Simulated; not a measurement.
# Cd3Ag: which structure is lowest

Which of 2 starting structures gives the lowest energy for Cd3Ag? Each is relaxed alike.

Program: an electronic-structure code. Level of theory: DFT PBE, scalar-relativistic, plane waves, PAW. These are calculated values, not measurements.

### Step 1. Starting point

The structure is cubic, space group Pm-3m (No. 221). Conventional cell: a = 4.304 Å, b = 4.304 Å, c = 4.304 Å, α = 90.00°, β = 90.00°, γ = 90.00°. Cd (site symmetry 4/mmm) has 8 Cd at 3.04 Å and 4 Ag at 3.04 Å as nearest neighbours. Around Ag (site symmetry m-3m) lie 12 Cd at 3.04 Å.

Structure file:

```
CELL_PARAMETERS angstrom
4.30356 0.00000 0.00000
0.00000 4.30356 0.00000
0.00000 0.00000 4.30356
ATOMIC_POSITIONS crystal
Cd 0.00000 0.50000 0.50000
Cd 0.50000 0.00000 0.50000
Cd 0.50000 0.50000 0.00000
Ag 0.00000 0.00000 0.00000
```

This is candidate A: Cu3Au (L1_2) type (Pm-3m, No. 221).

### Step 2. Probe: one point at the start (candidate A)

input.yaml reads:

```yaml
crystal:
  lattice:
    - [4.3035592097, 0.0, 0.0]
    - [0.0, 4.3035592097, 0.0]
    - [0.0, 0.0, 4.3035592097]
  atoms:
    - { symbol: Cd, position: [0.0, 0.5, 0.5] }
    - { symbol: Cd, position: [0.5, 0.0, 0.5] }
    - { symbol: Cd, position: [0.5, 0.5, 0.0] }
    - { symbol: Ag, position: [0.0, 0.0, 0.0] }
basis:
  ecutwfc: 420
kpoints:
  mp_grid: { grid: [4, 4, 4] }
hamiltonian:
  xc: pbe
scf:
  occupations: { method: gaussian, width: 0.1 }
  lower_state_search: "off"
output:
  forces: true
  stress: true
  eigenvalues: true
```

Launch:

```
> dft run input.yaml --threads 1 --pin off --max-ram 2560MiB --backend cpu --events-out ev --progress --plain --runs-dir out
```

What it wrote, shortened:

```text
[...]
SCF converged after 6 iterations
Free energy (F): -32353.897215 eV
[...]
E sigma→0 (E₀):  -32353.892032 eV
Entropy (-TS):   -0.010364 eV (-2.591 meV/atom)
Fermi energy:    15.667794 eV
[...]
--- Forces (eV/Å), atoms counted from 1 ---
  atom   1  Cd     0.00000000     0.00000000     0.00000000
  atom   2  Cd     0.00000000    -0.00000000     0.00000000
  atom   3  Cd     0.00000000    -0.00000000     0.00000000
  atom   4  Ag    -0.00000000     0.00000000    -0.00000000
[...]
--- Stress (GPa, compression-positive) ---
        2.339382       0.000000       0.000000
        0.000000       2.339382       0.000000
       -0.000000       0.000000       2.339382
  P = ⅓ Tr σ = 2.3394 GPa (23.394 kbar)
--- Band table (eV; the first three rows and the last of 10) ---
[...]
```

Run time: 2 s. Hardware: 1 thread of Arm Neoverse V1, shared host; peak memory 0.32 GiB.

The probe gives pressure 2.3 GPa, largest force 0.00 eV/Å, gap on this mesh none (metal). By this gap the next run takes a mesh of 12×12×12.

### Step 3. The relaxation (candidate A)

Edit input.yaml of step 2 so:

```diff
@@ -13,3 +13,3 @@
 kpoints:
-  mp_grid: { grid: [4, 4, 4] }
+  mp_grid: { grid: [12, 12, 12] }
 hamiltonian:
@@ -18,3 +18,2 @@
   occupations: { method: gaussian, width: 0.1 }
-  lower_state_search: "off"
 output:
@@ -23 +22,6 @@
   eigenvalues: true
+relax:
+  adjacent_minimum: "off"
+  f_tol: 0.01
+  max_steps: 80
+  cell: { stress_tol: 0.05 }
```

Launch:

```
> dft run input.yaml --threads 1 --pin off --max-ram 2560MiB --backend cpu --events-out ev --progress --plain --runs-dir out
```

What it wrote:

```text
Warning: RAYON_NUM_THREADS=1 ignored (pool sized by the plan → 1); use --threads N
Engine: dft, aarch64-unknown-linux-gnu
Pseudopotentials: kind: paw
Pseudopotential: Cd, paw, valence charge 20, recommended cutoff 420 eV (normal), Cd.paw
Pseudopotential: Ag, paw, valence charge 19, recommended cutoff 420 eV (normal), Ag.paw
Functional definition: PBE
  parameter kappa = 0.804
  parameter beta = 0.06672455060314922
  exchange = pbe_x(kappa = kappa, mu = beta*pi^2/3)
  correlation = pbe_c(beta = beta)
Crystal: 4 atoms, lattice volume = 79.705 Å³
Basis set: ecut = 420 eV, 1551 PW (Γ), exchange–correlation on 60×60×60 points (8 copies of the dense FFT grid, shifted against one another)
Bands: 48, of which v1, the nominal top of the filled ones, is band 40 counted from 1 (39 counted from 0)
Symmetry: 48 space group operations
Space group: Pm-3m (ITA 221), of the structure as read, at distance tolerance 4.3e-5 Å
k-points: 84 of 1728
Non-local potential: Cd, projectors of the file, l = 0: 3, l = 1: 2, l = 2: 2, l = 3: 1
Non-local potential: Ag, projectors of the file, l = 0: 3, l = 1: 2, l = 2: 2, l = 3: 1
PAW form: soft (Blöchl's): semilocal exchange-correlation on the pseudo side does not see the compensation charge
PAW one-centre angular grid: Cd, 590 points (default); XC on 64 Gauss nodes
PAW one-centre angular grid: Ag, 590 points (default); XC on 64 Gauss nodes
Initial density: superposition of atomic densities (neutral atoms: chi_scale 0, normalization atom), corrected by the library's trained network
Initial wavefunctions: pseudopotential atomic-orbital guess
Functional: x = pbe(κ = 0.804, μ = 0.2195149727645171), c = pbe(β = 0.06672455060314922)
SCF iter   1: F=—  HF=-32353.945365 eV  |F-HF|=—  |Δ(HF+E_count)|=         —  Δρ=1.11e-3  dr2=1.56e-3  ethr=1.77e-3  ⟨swp⟩=6.6  Hψ=13868  notcnv=0  defer=18
preconditioner: auto → Kerker (q_TF=auto, 2.724 Å⁻¹)  [metal: Δε(μ)=0.010 eV  Ē_g=12.845 eV  σ=0.100 eV  W_gap=0.06  n_scr=26 (ndim 8)  ℏωp=28.5 eV  f_vac=0.000  D(μ)=1.19/eV (n_scr^D=6)]
SCF iter   2: F=—  HF=-32353.946306 eV  |F-HF|=—  |Δ(HF+E_count)|=   9.41e-4  Δρ=6.55e-4  dr2=6.44e-4  ethr=1.97e-6  ⟨swp⟩=2.3  Hψ=6578  notcnv=0  defer=26
SCF iter   3: F=—  HF=-32353.946212 eV  |F-HF|=—  |Δ(HF+E_count)|=   9.37e-5  Δρ=2.65e-4  dr2=1.25e-4  ethr=8.15e-7  ⟨swp⟩=1.9  Hψ=4110  notcnv=0  defer=26
SCF iter   4: F=—  HF=-32353.946184 eV  |F-HF|=—  |Δ(HF+E_count)|=   2.86e-5  Δρ=8.79e-5  dr2=7.24e-6  ethr=1.58e-7  ⟨swp⟩=2.0  Hψ=4389  notcnv=0  defer=26
SCF iter   5: F=—  HF=-32353.946215 eV  |F-HF|=—  |Δ(HF+E_count)|=   3.14e-5  Δρ=3.66e-5  dr2=1.39e-6  ethr=9.17e-9  ⟨swp⟩=2.0  Hψ=6597  notcnv=0  defer=26
SCF iter   6: F=—  HF=-32353.946215 eV  |F-HF|=—  |Δ(HF+E_count)|=   1.75e-7  Δρ=1.22e-5  dr2=1.26e-7  ethr=1.76e-9  ⟨swp⟩=2.0  Hψ=5778  notcnv=0  defer=26
SCF iter   7: F=-32353.946215 eV  HF=-32353.946215 eV  |F-HF|=8.57e-9  |Δ(HF+E_count)|=   1.81e-8  Δρ=4.49e-6  dr2=1.72e-8  ethr=1.27e-10  ⟨swp⟩=7.7  Hψ=14469  notcnv=0
SCF 1 converged in 7 iterations: F = -32353.946215 eV  dr2 = 1.72e-8
relax step   1: F+E_penalty+E_count = -32353.94621490 eV  Δ(F+E_penalty+E_count) = +0.000e0 eV  max|allowed force component| = 5.811e-29 eV/Å  Δτ_max = 0.0000 Å  P = +2.617 GPa  Ω = 79.705 Å³  (7 SCF iters, dr2 threshold 1.00e-7 eV, accepted)
Crystal: 4 atoms, lattice volume = 84.633 Å³
Basis set: ecut = 420 eV, 1647 PW (Γ), exchange–correlation on 60×60×60 points (8 copies of the dense FFT grid, shifted against one another)
Initial density: handed on by an earlier stage of this run
Initial wavefunctions: those handed on with the density
iter 1 solved again at ethr=3.57e-5 eV; its pass at ethr=3.10e-3 eV (dr2=2.82e-2 eV) is discarded
SCF iter   1: F=—  HF=-32353.974584 eV  |F-HF|=—  |Δ(HF+E_count)|=         —  Δρ=5.06e-3  dr2=2.97e-2  ethr=3.57e-5  ⟨swp⟩=1.1  Hψ=17463  notcnv=0
preconditioner: auto → Kerker (q_TF=auto, 2.697 Å⁻¹)  [metal: Δε(μ)=0.067 eV  Ē_g=12.498 eV  σ=0.100 eV  W_gap=0.36  n_scr=26 (ndim 8)  ℏωp=27.7 eV  f_vac=0.000  D(μ)=1.23/eV (n_scr^D=6)]
SCF iter   2: F=—  HF=-32353.967690 eV  |F-HF|=—  |Δ(HF+E_count)|=   6.89e-3  Δρ=1.90e-3  dr2=4.25e-3  ethr=3.57e-5  ⟨swp⟩=2.0  Hψ=4512  notcnv=0
SCF iter   3: F=—  HF=-32353.966672 eV  |F-HF|=—  |Δ(HF+E_count)|=   1.02e-3  Δρ=8.90e-4  dr2=7.30e-4  ethr=5.38e-6  ⟨swp⟩=2.0  Hψ=4824  notcnv=0
SCF iter   4: F=—  HF=-32353.966590 eV  |F-HF|=—  |Δ(HF+E_count)|=   8.15e-5  Δρ=1.96e-4  dr2=2.44e-5  ethr=9.24e-7  ⟨swp⟩=2.6  Hψ=6027  notcnv=0
SCF iter   5: F=—  HF=-32353.966542 eV  |F-HF|=—  |Δ(HF+E_count)|=   4.81e-5  Δρ=6.78e-5  dr2=3.75e-6  ethr=3.09e-8  ⟨swp⟩=2.0  Hψ=7107  notcnv=0
SCF iter   6: F=—  HF=-32353.966542 eV  |F-HF|=—  |Δ(HF+E_count)|=   1.03e-7  Δρ=2.25e-5  dr2=5.56e-7  ethr=4.74e-9  ⟨swp⟩=2.0  Hψ=5930  notcnv=0
SCF iter   7: F=-32353.966542 eV  HF=-32353.966542 eV  |F-HF|=1.68e-8  |Δ(HF+E_count)|=   5.99e-9  Δρ=6.78e-6  dr2=4.66e-8  ethr=5.06e-10  ⟨swp⟩=5.1  Hψ=13146  notcnv=0
SCF 2 converged in 7 iterations: F = -32353.966542 eV  dr2 = 4.66e-8
relax step   2: F+E_penalty+E_count = -32353.96654198 eV  Δ(F+E_penalty+E_count) = -2.033e-2 eV  max|allowed force component| = 6.239e-29 eV/Å  Δτ_max = 0.0000 Å  P = -0.927 GPa  Ω = 84.633 Å³  energy of the carried Pulay correction = -2.000e-3 eV  (7 SCF iters, dr2 threshold 4.00e-7 eV, accepted)
Crystal: 4 atoms, lattice volume = 83.286 Å³
iter 1 solved again at ethr=2.39e-6 eV; its pass at ethr=3.10e-3 eV (dr2=1.89e-3 eV) is discarded
SCF iter   1: F=—  HF=-32353.972000 eV  |F-HF|=—  |Δ(HF+E_count)|=         —  Δρ=1.34e-3  dr2=2.02e-3  ethr=2.39e-6  ⟨swp⟩=2.0  Hψ=16897  notcnv=0
preconditioner: auto → Kerker (q_TF=auto, 2.704 Å⁻¹)  [metal: Δε(μ)=0.040 eV  Ē_g=12.540 eV  σ=0.100 eV  W_gap=0.21  n_scr=26 (ndim 8)  ℏωp=27.9 eV  f_vac=0.000  D(μ)=1.18/eV (n_scr^D=6)]
SCF iter   2: F=—  HF=-32353.971534 eV  |F-HF|=—  |Δ(HF+E_count)|=   4.66e-4  Δρ=4.90e-4  dr2=2.69e-4  ethr=2.39e-6  ⟨swp⟩=2.0  Hψ=4532  notcnv=0
SCF iter   3: F=—  HF=-32353.971450 eV  |F-HF|=—  |Δ(HF+E_count)|=   8.40e-5  Δρ=2.32e-4  dr2=4.94e-5  ethr=3.40e-7  ⟨swp⟩=1.5  Hψ=4298  notcnv=0
SCF iter   4: F=—  HF=-32353.971444 eV  |F-HF|=—  |Δ(HF+E_count)|=   5.68e-6  Δρ=5.47e-5  dr2=1.71e-6  ethr=6.25e-8  ⟨swp⟩=2.5  Hψ=6006  notcnv=0
SCF iter   5: F=-32353.971444 eV  HF=-32353.971445 eV  |F-HF|=9.60e-8  |Δ(HF+E_count)|=   2.98e-7  Δρ=1.73e-5  dr2=2.34e-7  ethr=5.06e-10  ⟨swp⟩=5.2  Hψ=14536  notcnv=0
SCF 3 converged in 5 iterations: F = -32353.971444 eV  dr2 = 2.34e-7
relax step   3: F+E_penalty+E_count = -32353.97144443 eV  Δ(F+E_penalty+E_count) = -4.902e-3 eV  max|allowed force component| = 6.219e-29 eV/Å  Δτ_max = 0.0000 Å  P = -0.096 GPa  Ω = 83.286 Å³  energy of the carried Pulay correction = -1.465e-3 eV  (5 SCF iters, dr2 threshold 4.00e-7 eV, accepted)
Crystal: 4 atoms, lattice volume = 83.133 Å³
iter 1 solved again at ethr=2.49e-8 eV; its pass at ethr=3.10e-3 eV (dr2=1.97e-5 eV) is discarded
SCF iter   1: F=—  HF=-32353.971574 eV  |F-HF|=—  |Δ(HF+E_count)|=         —  Δρ=1.57e-4  dr2=2.91e-5  ethr=2.49e-8  ⟨swp⟩=2.0  Hψ=16390  notcnv=0
preconditioner: auto → Kerker (q_TF=auto, 2.705 Å⁻¹)  [metal: Δε(μ)=0.013 eV  Ē_g=12.561 eV  σ=0.100 eV  W_gap=0.08  n_scr=26 (ndim 8)  ℏωp=27.9 eV  f_vac=0.000  D(μ)=1.17/eV (n_scr^D=6)]
SCF iter   2: F=—  HF=-32353.971551 eV  |F-HF|=—  |Δ(HF+E_count)|=   2.34e-5  Δρ=5.82e-5  dr2=4.18e-6  ethr=2.49e-8  ⟨swp⟩=2.0  Hψ=6230  notcnv=0
SCF iter   3: F=—  HF=-32353.971550 eV  |F-HF|=—  |Δ(HF+E_count)|=   9.22e-7  Δρ=2.90e-5  dr2=8.73e-7  ethr=5.29e-9  ⟨swp⟩=1.3  Hψ=4068  notcnv=0
SCF iter   4: F=—  HF=-32353.971550 eV  |F-HF|=—  |Δ(HF+E_count)|=   1.09e-7  Δρ=6.57e-6  dr2=3.08e-8  ethr=1.11e-9  ⟨swp⟩=2.2  Hψ=5243  notcnv=0
SCF iter   5: F=-32353.971550 eV  HF=-32353.971550 eV  |F-HF|=2.98e-9  |Δ(HF+E_count)|=   3.12e-9  Δρ=2.32e-6  dr2=5.16e-9  ethr=2.93e-11  ⟨swp⟩=3.9  Hψ=11148  notcnv=0
SCF 4 converged in 5 iterations: F = -32353.971550 eV  dr2 = 5.16e-9
relax step   4: F+E_penalty+E_count = -32353.97155010 eV  Δ(F+E_penalty+E_count) = -1.057e-4 eV  max|allowed force component| = 7.336e-29 eV/Å  Δτ_max = 0.0000 Å  P = +0.004 GPa  Ω = 83.133 Å³  energy of the carried Pulay correction = -1.404e-3 eV  (5 SCF iters, dr2 threshold 2.32e-8 eV, accepted)
Initial wavefunctions: pseudopotential atomic-orbital guess (no wavefunctions were taken with the density)
iter 1 solved again at ethr=7.95e-9 eV; its pass at ethr=3.10e-3 eV (dr2=6.28e-6 eV) is discarded
SCF iter   1: F=—  HF=-32353.972865 eV  |F-HF|=—  |Δ(HF+E_count)|=         —  Δρ=1.19e-4  dr2=2.02e-6  ethr=7.95e-9  ⟨swp⟩=3.9  Hψ=24172  notcnv=0
preconditioner: auto → Kerker (q_TF=auto, 2.705 Å⁻¹)  [metal: Δε(μ)=0.013 eV  Ē_g=12.563 eV  σ=0.100 eV  W_gap=0.07  n_scr=26 (ndim 8)  ℏωp=27.9 eV  f_vac=0.000  D(μ)=1.17/eV (n_scr^D=6)]
SCF iter   2: F=—  HF=-32353.972849 eV  |F-HF|=—  |Δ(HF+E_count)|=   1.56e-5  Δρ=5.80e-5  dr2=5.06e-7  ethr=2.56e-9  ⟨swp⟩=2.4  Hψ=6621  notcnv=0
SCF iter   3: F=—  HF=-32353.972850 eV  |F-HF|=—  |Δ(HF+E_count)|=   8.14e-7  Δρ=1.54e-5  dr2=4.92e-8  ethr=6.41e-10  ⟨swp⟩=3.0  Hψ=7287  notcnv=0
SCF iter   4: F=—  HF=-32353.972850 eV  |F-HF|=—  |Δ(HF+E_count)|=   3.84e-8  Δρ=1.50e-6  dr2=7.77e-10  ethr=6.23e-11  ⟨swp⟩=2.0  Hψ=5976  notcnv=0
SCF iter   5: F=—  HF=-32353.972850 eV  |F-HF|=—  |Δ(HF+E_count)|=  3.89e-10  Δρ=4.89e-7  dr2=2.57e-10  ethr=1.00e-12  ⟨swp⟩=2.0  Hψ=6902  notcnv=0
SCF iter   6: F=-32353.972850 eV  HF=-32353.972850 eV  |F-HF|=1.82e-11  |Δ(HF+E_count)|=  1.82e-11  Δρ=1.11e-7  dr2=2.40e-11  ethr=1.00e-12  ⟨swp⟩=3.2  Hψ=12767  notcnv=0
SCF 5 converged in 6 iterations: F = -32353.972850 eV  dr2 = 2.40e-11
relax step   5: F+E_penalty+E_count = -32353.97284993 eV  Δ(F+E_penalty+E_count) = -1.300e-3 eV  max|allowed force component| = 6.495e-29 eV/Å  Δτ_max = 0.0000 Å  P = -0.009 GPa  Ω = 83.133 Å³  stress off target by 8.97e-3 GPa  SCF on the basis re-selected at this cell (its energy is not comparable with the rows above)  (6 SCF iters)
basis re-selected at this cell: Δ(F+E_penalty+E_count) = -1.300e-3 eV, ΔP = -0.013 GPa vs the last step (what re-selecting the basis moved, of the pressure what is left beyond the Pulay correction that the steps carried, after the strain that the cell walked since its last selection, with what the two solves' SCF thresholds leave and, on support functions, any second-order correction that the steps lacked; it is no measure of the basis error at this ecutwfc). This SCF's stress stands 8.97e-3 GPa from its target on what of the cell is left free (relax.cell.stress_tol is 5.00e-2 GPa) and its largest allowed force component is 6.49e-29 eV/Å (relax.f_tol is 1.00e-2 eV/Å): within both
SCF converged after 6 iterations
Free energy (F): -32353.972850 eV
Harris-Foulkes:  -32353.972850 eV  (|F-HF|=1.82e-11)
Internal energy: -32353.966980 eV  (E = F + TS)
E sigma→0 (E₀):  -32353.969915 eV
Entropy (-TS):   -0.005870 eV (-1.467 meV/atom)
Fermi energy:    15.002042 eV
--- Per-component energies (eV) ---
  E_band       = -1447.225412
  E_kinetic    = 2040.487077
  E_local      = -11069.129584  (includes V_loc(G=0)·N_el)
  E_nonlocal   = 176.451776
  E_hartree    = 5166.103034
  E_xc         = -716.013401
  E_vxc        = -901.101870  (∫ρ·V_xc dr)
  E_paw        = -16148.087683  (= ΣΔE_a)
  E_vpaw       = -2026.138992  (= ΣTr[D̂ρ^β])
  E_aug_tail   = 0.000341  (compensation charges beyond the density's cutoff)
  E_ewald      = -11803.778540
  E_smearing   = -0.005870  (= −TS)
  E_closure    = 0.000000  (closes the sum)
  Σ components = -32353.972850   (vs F -32353.972850, Δ=0.00e0)
--- Forces (eV/Å), atoms counted from 1 ---
  atom   1  Cd    -0.00000000    -0.00000000    -0.00000000
  atom   2  Cd    -0.00000000    -0.00000000     0.00000000
  atom   3  Cd    -0.00000000    -0.00000000     0.00000000
  atom   4  Ag    -0.00000000    -0.00000000     0.00000000
  max |Σ_I F_I| component: 1.62e-28 eV/Å
--- Stress (GPa, compression-positive) ---
       -0.008968       0.000000       0.000000
        0.000000      -0.008968       0.000000
        0.000000       0.000000      -0.008968
  P = ⅓ Tr σ = -0.0090 GPa (-0.090 kbar)
--- Band table (eV; the first three rows and the last of 84) ---
  k-point 0: bands = ["-88.0294", "-88.0260", "-88.0260", "-77.3704", "-49.0975", "-49.0975", "-49.0975", "-49.0693", "-49.0693", "-49.0693", "-49.0642", "-49.0642", "-49.0642", "-40.8472", "-40.8472", "-40.8472", "5.1517", "5.3003", "5.3003", "5.3003", "5.5523", "5.5523", "6.1370", "6.1370", "6.1370", "6.3542", "6.4458", "6.4458", "6.6985", "6.8052", "6.8052", "6.8052", "10.2150", "10.2150", "10.5239", "10.5239", "10.5239", "14.5501", "14.5501", "14.5501", "17.1821", "17.1821", "17.8114", "22.1344", "22.1344", "22.1344", "22.6565", "22.6565"]
  k-point 1: bands = ["-88.0294", "-88.0261", "-88.0260", "-77.3704", "-49.0973", "-49.0973", "-49.0971", "-49.0693", "-49.0693", "-49.0693", "-49.0646", "-49.0643", "-49.0643", "-40.8472", "-40.8472", "-40.8472", "5.1716", "5.3075", "5.3189", "5.3189", "5.5612", "5.5717", "6.1296", "6.1397", "6.1397", "6.4047", "6.4413", "6.4470", "6.6855", "6.7730", "6.7730", "6.8053", "10.2058", "10.2109", "10.4913", "10.4913", "10.5225", "13.9704", "14.6643", "14.6643", "17.1933", "17.5007", "18.2117", "21.8961", "21.9849", "21.9849", "22.3528", "22.6066"]
  k-point 2: bands = ["-88.0292", "-88.0262", "-88.0260", "-77.3704", "-49.0966", "-49.0966", "-49.0958", "-49.0695", "-49.0695", "-49.0693", "-49.0658", "-49.0648", "-49.0648", "-40.8473", "-40.8472", "-40.8472", "5.2285", "5.3279", "5.3740", "5.3740", "5.5856", "5.6277", "6.1086", "6.1463", "6.1463", "6.3701", "6.4502", "6.6162", "6.6476", "6.6817", "6.6817", "6.8053", "10.1737", "10.1997", "10.4071", "10.4071", "10.5187", "12.9158", "14.9913", "14.9913", "17.2267", "17.6797", "19.5110", "21.3515", "21.3643", "21.3643", "21.6714", "22.7954"]
  k-point 83: bands = ["-88.0272", "-88.0272", "-88.0272", "-77.3704", "-49.1130", "-49.0831", "-49.0831", "-49.0831", "-49.0770", "-49.0770", "-49.0591", "-49.0591", "-49.0591", "-40.8474", "-40.8474", "-40.8474", "5.3676", "5.4390", "5.4390", "5.4390", "5.8088", "5.8088", "5.8088", "6.1799", "6.1799", "6.1799", "6.2945", "6.2945", "6.7091", "6.7091", "6.7091", "9.9807", "9.9807", "9.9807", "10.5222", "10.5222", "12.5562", "13.1061", "13.1061", "13.1061", "14.4710", "14.4710", "14.4710", "15.4015", "27.7773", "27.8731", "27.8731", "27.9307"]
--- Relaxed structure (4 steps of the walk, 4 accepted, 1 SCFs on fresh bases) ---
  F+E_penalty+E_count = -32353.97284993 eV   max|allowed force component| = 6.495e-29 eV/Å   (the final SCF, on the basis selected at the relaxed cell)
  cell:  # Å, volume = 83.1326 Å³
    - [4.364393218810667, -1.925929944387236e-33, 5.135813185032629e-34]
    - [-1.6691392851356043e-33, 4.364393218810667, 0.0]
    - [7.703719777548943e-34, 0.0, 4.364393218810667]
  atoms:
    - { symbol: Cd, position: [5.244378068428244e-37, 0.49999999999999994, 0.49999999999999994] }
    - { symbol: Cd, position: [0.49999999999999994, -1.3402299510434206e-36, 0.49999999999999994] }
    - { symbol: Cd, position: [0.49999999999999994, 0.49999999999999994, 9.323338788557819e-37] }
    - { symbol: Ag, position: [-1.6257572012306893e-35, 8.449275777038952e-36, -9.323338788557827e-37] }
```

Wall time 79 s (1 thread of Arm Neoverse V1, shared host); peak memory 0.5 GiB.

Relaxation path:

```csv
step,energy from step 1 (eV/cell),largest force component (eV/Å),pressure (GPa),volume (Å³)
1,0.0000,0.0000,2.62,79.70
2,-0.0203,0.0000,-0.93,84.63
3,-0.0252,0.0000,-0.10,83.29
4,-0.0253,0.0000,0.00,83.13
5,-0.0266,0.0000,-0.01,83.13
```

Step 1 is the start. Step 5 repeats the geometry before it on a plane-wave basis chosen anew for that cell, so its energy need not be comparable with the rows above.

|  | before | after | change |
| --- | --- | --- | --- |
| a (Å) | 4.304 | 4.364 | +1.4 % |
| b (Å) | 4.304 | 4.364 | +1.4 % |
| c (Å) | 4.304 | 4.364 | +1.4 % |
| volume (Å³/atom) | 19.93 | 20.78 | +4.3 % |
| shortest distance (Å) | 3.043 | 3.086 | +1.4 % |
| space group (0.01 Å) | Pm-3m | Pm-3m | same |

Forces and stress were held to the start's 48 operations: a distortion of lower symmetry was not tested.

### Step 4. Candidate B: BiF3 (D0_3) type (Fm-3m, No. 225)

The structure is cubic, space group Fm-3m (No. 225). The conventional cell has a = 7.012 Å, b = 7.012 Å, c = 7.012 Å, α = 90.00°, β = 90.00°, γ = 90.00°. Cd (site symmetry m-3m) has 8 Cd at 3.04 Å as nearest neighbours. Cd (site symmetry -43m) has 4 Cd at 3.04 Å and 4 Ag at 3.04 Å as nearest neighbours. Ag (site symmetry m-3m) is surrounded by 8 Cd at 3.04 Å.

```
CELL_PARAMETERS angstrom
0.00000 3.50575 3.50575
3.50575 0.00000 3.50575
3.50575 3.50575 0.00000
ATOMIC_POSITIONS crystal
Cd 0.50000 0.50000 0.50000
Cd 0.25000 0.25000 0.25000
Cd 0.75000 0.75000 0.75000
Ag 0.00000 0.00000 0.00000
```

### Step 5. Quick check of gap, pressure and forces (candidate B)

input.yaml reads:

```yaml
crystal:
  lattice:
    - [0.0, 3.5057508612, 3.5057508612]
    - [3.5057508612, 0.0, 3.5057508612]
    - [3.5057508612, 3.5057508612, 0.0]
  atoms:
    - { symbol: Cd, position: [0.5, 0.5, 0.5] }
    - { symbol: Cd, position: [0.25, 0.25, 0.25] }
    - { symbol: Cd, position: [0.75, 0.75, 0.75] }
    - { symbol: Ag, position: [0.0, 0.0, 0.0] }
basis:
  ecutwfc: 420
kpoints:
  mp_grid: { grid: [4, 4, 4] }
hamiltonian:
  xc: pbe
scf:
  occupations: { method: gaussian, width: 0.1 }
  lower_state_search: "off"
output:
  forces: true
  stress: true
  eigenvalues: true
```

Launch:

```
> dft run input.yaml --threads 1 --pin off --max-ram 2560MiB --backend cpu --events-out ev --progress --plain --runs-dir out
```

What it wrote, shortened:

```text
Warning: RAYON_NUM_THREADS=1 ignored (pool sized by the plan → 1); use --threads N
[...]
Pseudopotentials: kind: paw
Pseudopotential: Cd, paw, valence charge 20, recommended cutoff 420 eV (normal), Cd.paw
Pseudopotential: Ag, paw, valence charge 19, recommended cutoff 420 eV (normal), Ag.paw
Functional definition: PBE
[...]
Crystal: 4 atoms, lattice volume = 86.173 Å³
[...]
--- Forces (eV/Å), atoms counted from 1 ---
  atom   1  Cd     0.00000000    -0.00000000    -0.00000000
  atom   2  Cd     0.00000000    -0.00000000     0.00000000
  atom   3  Cd     0.00000000     0.00000000     0.00000000
  atom   4  Ag    -0.00000000     0.00000000     0.00000000
[...]
--- Stress (GPa, compression-positive) ---
       -2.864631      -0.000000      -0.000000
        0.000000      -2.864631       0.000000
        0.000000      -0.000000      -2.864631
  P = ⅓ Tr σ = -2.8646 GPa (-28.646 kbar)
--- Band table (eV; the first three rows and the last of 8) ---
[...]
```

Run time: 1.9 s. Hardware: 1 thread of Arm Neoverse V1, shared host; peak memory 0.33 GiB.

Read-out: pressure -2.9 GPa, largest force 0.00 eV/Å, gap on this mesh none (metal). By this gap the next run takes a mesh of 12×12×12.

[end of part 1 of 2]
